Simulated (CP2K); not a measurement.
# GeS (germanium sulfide) at PBE/TZV2P-MOLOPT-PBE-GTH (core potential), part 2 of 2

CP2K 2026.2. The steps go on from the part before.

## 3. The distorted shape

File gas.inp:

```
&global
  project_name gas
  run_type ENERGY
  print_level MEDIUM
&end

&force_eval
  method QS
  &dft
    basis_set_file_name BASIS_MOLOPT_UZH
    potential_file_name POTENTIAL_UZH
    # Quickstep
    &qs
      method GPW
      eps_default 1.0E-10
    &end
    # real-space grids
    &mgrid
      cutoff 400
      rel_cutoff 50
      ngrids 4
    &end
    &poisson
      periodic NONE
      poisson_solver WAVELET
    &end
    &scf
      scf_guess ATOMIC
      eps_scf 1.0E-06
      max_scf 40
      &ot
        minimizer CG
        preconditioner FULL_SINGLE_INVERSE
      &end
      &outer_scf
        eps_scf 1.0E-06
        max_scf 10
      &end
    &end
    &xc
      &xc_functional PBE
      &end
    &end
    &print
      &moments
        periodic F
        reference COM
        max_moment 1
      &end
      &mo_cubes
        nlumo 3
        nhomo -1
        write_cube F
      &end
      &hirshfeld OFF
      &end
    &end
  &end
  # structure
  &subsys
    &cell
      abc 13 13 13
      periodic NONE
    &end
    &coord
      S      0.000000     0.000000    -1.006014
      Ge     0.000000     0.000000     2.012086
    &end
    &topology
      &center_coordinates
      &end
    &end
    &kind S
      basis_set TZV2P-MOLOPT-PBE-GTH-q6
      potential GTH-PBE-q6
    &end
    &kind Ge
      basis_set TZV2P-MOLOPT-PBE-GTH-q4
      potential GTH-PBE-q4
    &end
  &end
&end
```

On the command line:

```bash
$ OMP_NUM_THREADS=1 cp2k.psmp -i gas.inp -o gas.out
```

The log of the run:

```text
CP2K| version string:                                       CP2K version 2026.2
 CP2K| Input file name                                                   gas.inp

 GLOBAL| Basis set file name                                    BASIS_MOLOPT_UZH
 GLOBAL| Potential file name                                       POTENTIAL_UZH
 GLOBAL| Coordinate file name                                      __STD_INPUT__
 GLOBAL| Method name                                                        CP2K
 GLOBAL| Project name                                                        gas
 GLOBAL| Run type                                                         ENERGY
 GLOBAL| FFT library                                                       FFTW3
 GLOBAL| Diagonalization library                                       ScaLAPACK
 GLOBAL| Global print level                                               MEDIUM
 GLOBAL| Total number of message passing processes                             1
 GLOBAL| Number of threads for this process                                    1
 GLOBAL| CPU model name                                                  UNKNOWN

 CELL| Volume [angstrom^3]:                                          2197.000000
 CELL| Vector a [angstrom]:      13.000     0.000     0.000   |a| =    13.000000
 CELL| Vector b [angstrom]:       0.000    13.000     0.000   |b| =    13.000000
 CELL| Vector c [angstrom]:       0.000     0.000    13.000   |c| =    13.000000
 CELL| Angle (b,c), alpha [degree]:                                    90.000000
 CELL| Angle (a,c), beta  [degree]:                                    90.000000
 CELL| Angle (a,b), gamma [degree]:                                    90.000000
 CELL| Numerically orthorhombic:                                             YES
 CELL| Periodicity                                                          NONE

 GENERATE|  Preliminary Number of Bonds generated:                             0
 GENERATE|  Achieved consistency in connectivity generation.

 DFT| Spin restricted Kohn-Sham (RKS) calculation                            RKS
 DFT| Multiplicity                                                             1
 DFT| Number of spin states                                                    1
 DFT| Charge                                                                   0
 DFT| Self-interaction correction (SIC)                                       NO
 DFT| Cutoffs: density                                              1.000000E-10
 DFT|          gradient                                             1.000000E-10
 DFT|          tau                                                  1.000000E-10
 DFT|          cutoff_smoothing_range                               0.000000E+00
 DFT| XC density smoothing                                                  NONE
 DFT| XC derivatives                                                          PW

 FUNCTIONAL| PBE:

 QS| Method:                                                                 GPW
 QS| Density plane wave grid type                        NON-SPHERICAL FULLSPACE
 QS| Number of grid levels:                                                    4
 QS| Density cutoff [a.u.]:                                                200.0
 QS| Multi grid cutoff [a.u.]: 1) grid level                               200.0
 QS|                           2) grid level                                66.7
 QS|                           3) grid level                                22.2
 QS|                           4) grid level                                 7.4
 QS| Grid level progression factor:                                          3.0
 QS| Relative density cutoff [a.u.]:                                        25.0
 QS| Interaction thresholds: eps_pgf_orb:                                1.0E-05
 QS|                         eps_filter_matrix:                          0.0E+00
 QS|                         eps_core_charge:                            1.0E-12
 QS|                         eps_rho_gspace:                             1.0E-10
 QS|                         eps_rho_rspace:                             1.0E-10
 QS|                         eps_gvg_rspace:                             1.0E-05
 QS|                         eps_ppl:                                    1.0E-02
 QS|                         eps_ppnl:                                   1.0E-07

 ATOMIC KIND INFORMATION

  1. Atomic kind: S                                     Number of atoms:       1

     Orbital Basis Set                                   TZV2P-MOLOPT-PBE-GTH-q6

       Number of orbital shell sets:                                           1
       Number of orbital shells:                                               9
       Number of primitive Cartesian functions:                                4
       Number of Cartesian basis functions:                                   34
       Number of spherical basis functions:                                   29
       Norm type:                                                              2

       Atomic covalent radius [Angstrom]:                                  1.020

       Atomic van der Waals radius [Angstrom]:                             1.800

     GTH Potential information for                                    GTH-PBE-q6
       Gaussian exponent of the core charge distribution:               2.832916
       Electronic configuration (s p d ...):                       2   4   0   0

  2. Atomic kind: Ge                                    Number of atoms:       1

     Orbital Basis Set                                   TZV2P-MOLOPT-PBE-GTH-q4

[... 103 lines left out ...]
  Step     Update method      Time    Convergence         Total energy    Change
[... 7 lines left out ...]
  Leaving inner SCF loop after reaching    40 steps.

  Electronic density on regular grids:        -10.0000000000        0.0000000000
  Core density on regular grids:                9.9999999980       -0.0000000020
  Total charge density on r-space grids:       -0.0000000020
  Total charge density g-space grids:          -0.0000000020

  Overlap energy of the core charge distribution:               0.00000000000000
  Self energy of the core charge distribution:                -32.52444460030405
  Core Hamiltonian energy:                                      6.85809460118563
  Hartree energy:                                              14.80789495057783
  Exchange-correlation energy:                                 -3.11872271723258

  Total energy:                                               -13.97717776577318

  outer SCF iter =    1 RMS gradient =   0.20E-05 energy =        -13.9771777658

  ----------------------------------- OT ---------------------------------------
  Minimizer      : CG                  : conjugate gradient
  Preconditioner : FULL_SINGLE_INVERSE : inversion of
                                         H + eS - 2*(Sc)(c^T*H*c+const)(Sc)^T
  Precond_solver : DEFAULT
  Line search    : 2PNT                : 2 energies, one gradient
  stepsize       :    0.08000000                  energy_gap     :    0.08000000
  eps_taylor     :   0.10000E-15                  max_taylor     :             4
  ----------------------------------- OT ---------------------------------------

  Step     Update method      Time    Convergence         Total energy    Change
  ------------------------------------------------------------------------------
     1 OT CG       0.80E-01    7.0     0.00000186       -13.9771777659 -1.03E-10
     - OT LS       0.10E+00    2.2                      -13.9771777659
     2 OT CG       0.10E+00    3.4     0.00000199       -13.9771777659 -5.25E-11
     - OT LS       0.68E-01    2.2                      -13.9771777660
     3 OT CG       0.68E-01    3.5     0.00000151       -13.9771777660 -3.89E-11
     - OT LS       0.47E-01    2.5                      -13.9771777660
     4 OT CG       0.47E-01    3.4     0.00000064       -13.9771777660 -1.56E-11

  *** SCF run converged in     4 steps ***

  Electronic density on regular grids:        -10.0000000000        0.0000000000
  Core density on regular grids:                9.9999999980       -0.0000000020
  Total charge density on r-space grids:       -0.0000000020
  Total charge density g-space grids:          -0.0000000020

  Overlap energy of the core charge distribution:               0.00000000000000
  Self energy of the core charge distribution:                -32.52444460030405
  Core Hamiltonian energy:                                      6.85810305530715
  Hartree energy:                                              14.80788796447216
  Exchange-correlation energy:                                 -3.11872418545846

  Total energy:                                               -13.97717776598320

  outer SCF iter =    2 RMS gradient =   0.64E-06 energy =        -13.9771777660
  outer SCF loop converged in   2 iterations or   86 steps

 !-----------------------------------------------------------------------------!
                     Mulliken Population Analysis

 #  Atom  Element  Kind  Atomic population                           Net charge
       1     S        1          6.296665                             -0.296665
       2     Ge       2          3.703335                              0.296665
 # Total charge                             10.000000                 -0.000000

 !-----------------------------------------------------------------------------!

 ELECTRIC/MAGNETIC MOMENTS
  Reference Point [Bohr]             12.28321986     12.28321986     13.38829958
  Charges
    Electronic=    -10.00000000    Core=    10.00000000    Total=    -0.00000000
  Dipoles are based on the traditional operator.
  Dipole moment [Debye]
    X= -0.6060910E-06 Y=  0.8011231E-06 Z=  0.4786674E+01  Total=      4.7866739

  Eigenvalues of the occupied subspace spin            1
 ---------------------------------------------
      -0.56875563     -0.46985442     -0.22846143     -0.20132169
      -0.20132162
 Fermi Energy [eV] :   -5.478240

  Using OT eigensolver for additional unoccupied orbitals spin            1
  Lowest Eigenvalues of the unoccupied subspace spin            1
 -----------------------------------------------------
 OT| Eigensolver reached convergence in 47 iterations
      -0.16836515     -0.16836514     -0.12071774

 HOMO - LUMO gap [eV] :    0.896791

 ENERGY| Total FORCE_EVAL ( QS ) energy [hartree]            -13.977177765983198

 MEMORY| Estimated peak process memory [MiB]                                1317

 -------------------------------------------------------------------------------
 ----                             MULTIGRID INFO                            ----
 -------------------------------------------------------------------------------
 count for grid        1:           7504          cutoff [a.u.]          200.00
 count for grid        2:           8227          cutoff [a.u.]           66.67
 count for grid        3:           3933          cutoff [a.u.]           22.22
 count for grid        4:           1407          cutoff [a.u.]            7.41
 total gridlevel count  :          21071

 -------------------------------------------------------------------------------
 -                                                                             -
 -                                T I M I N G                                  -
 -                                                                             -
 -------------------------------------------------------------------------------
 SUBROUTINE                       CALLS  ASD         SELF TIME        TOTAL TIME
                                MAXIMUM       AVERAGE  MAXIMUM  AVERAGE  MAXIMUM
 CP2K                                 1  1.0    0.247    0.247  248.275  248.275
 qs_energies                          1  2.0    0.000    0.000  246.944  246.944
 scf_env_do_scf                       1  3.0    0.000    0.000  245.938  245.938
 scf_env_do_scf_inner_loop           86  4.0    0.007    0.007  238.505  238.505
 qs_ks_update_qs_env                 88  5.0    0.001    0.001  212.014  212.014
 rebuild_ks_matrix                   86  6.0    0.000    0.000  212.010  212.010
 qs_ks_build_kohn_sham_matrix        86  7.0    0.010    0.010  212.009  212.009
 fft_wrap_pw1pw2                   1262  9.9    0.023    0.023  138.975  138.975
 fft_wrap_pw1pw2_200                869 11.3   15.598   15.598  134.923  134.923
 qs_vxc_create                       86  8.0    0.002    0.002  112.718  112.718
 pw_poisson_solve                    86  8.0    7.052    7.052   82.545   82.545
 xc_rho_set_and_dset_create          86 10.0    0.911    0.911   77.382   77.382
 xc_vxc_pw_create                    44  9.0    0.920    0.920   74.808   74.808
 fft3d_s                           1263 11.9   68.746   68.746   68.755   68.755
 xc_pw_derive                       390 11.0    0.004    0.004   63.285   63.285
 -------------------------------------------------------------------------------

 -------------------------------------------------------------------------------
```

It took 4.1 min on 1 thread of Arm Neoverse V1, shared host; peak memory 1.4 GiB.

## 4. Outcome

What follows sums up all 2 parts.

Level: PBE/TZV2P-MOLOPT-PBE-GTH (core potential).

```
                                                          quantity         value
                                         first shape: total energy  -14.11256 Eh
                                        first shape: dipole moment        1.95 D
                                          first shape: HOMO energy      -6.85 eV
                                          first shape: LUMO energy      -3.07 eV
                                        first shape: HOMO–LUMO gap       3.79 eV
                                     distorted shape: total energy  -13.97718 Eh
                                    distorted shape: dipole moment        4.79 D
                                      distorted shape: HOMO energy      -5.48 eV
                                      distorted shape: LUMO energy      -4.58 eV
                                    distorted shape: HOMO–LUMO gap       0.90 eV
energy change with the S1–Ge2 bond stretched from 2.012 to 3.018 Å      3.684 eV
```

What this shows: With the S1–Ge2 bond stretched from 2.012 to 3.018 Å the energy rises by 3.68 eV (85 kcal/mol). The first shape isn't relaxed at this level, so the change isn't measured from a minimum. A restricted reference can't describe the breaking bond well at this length.
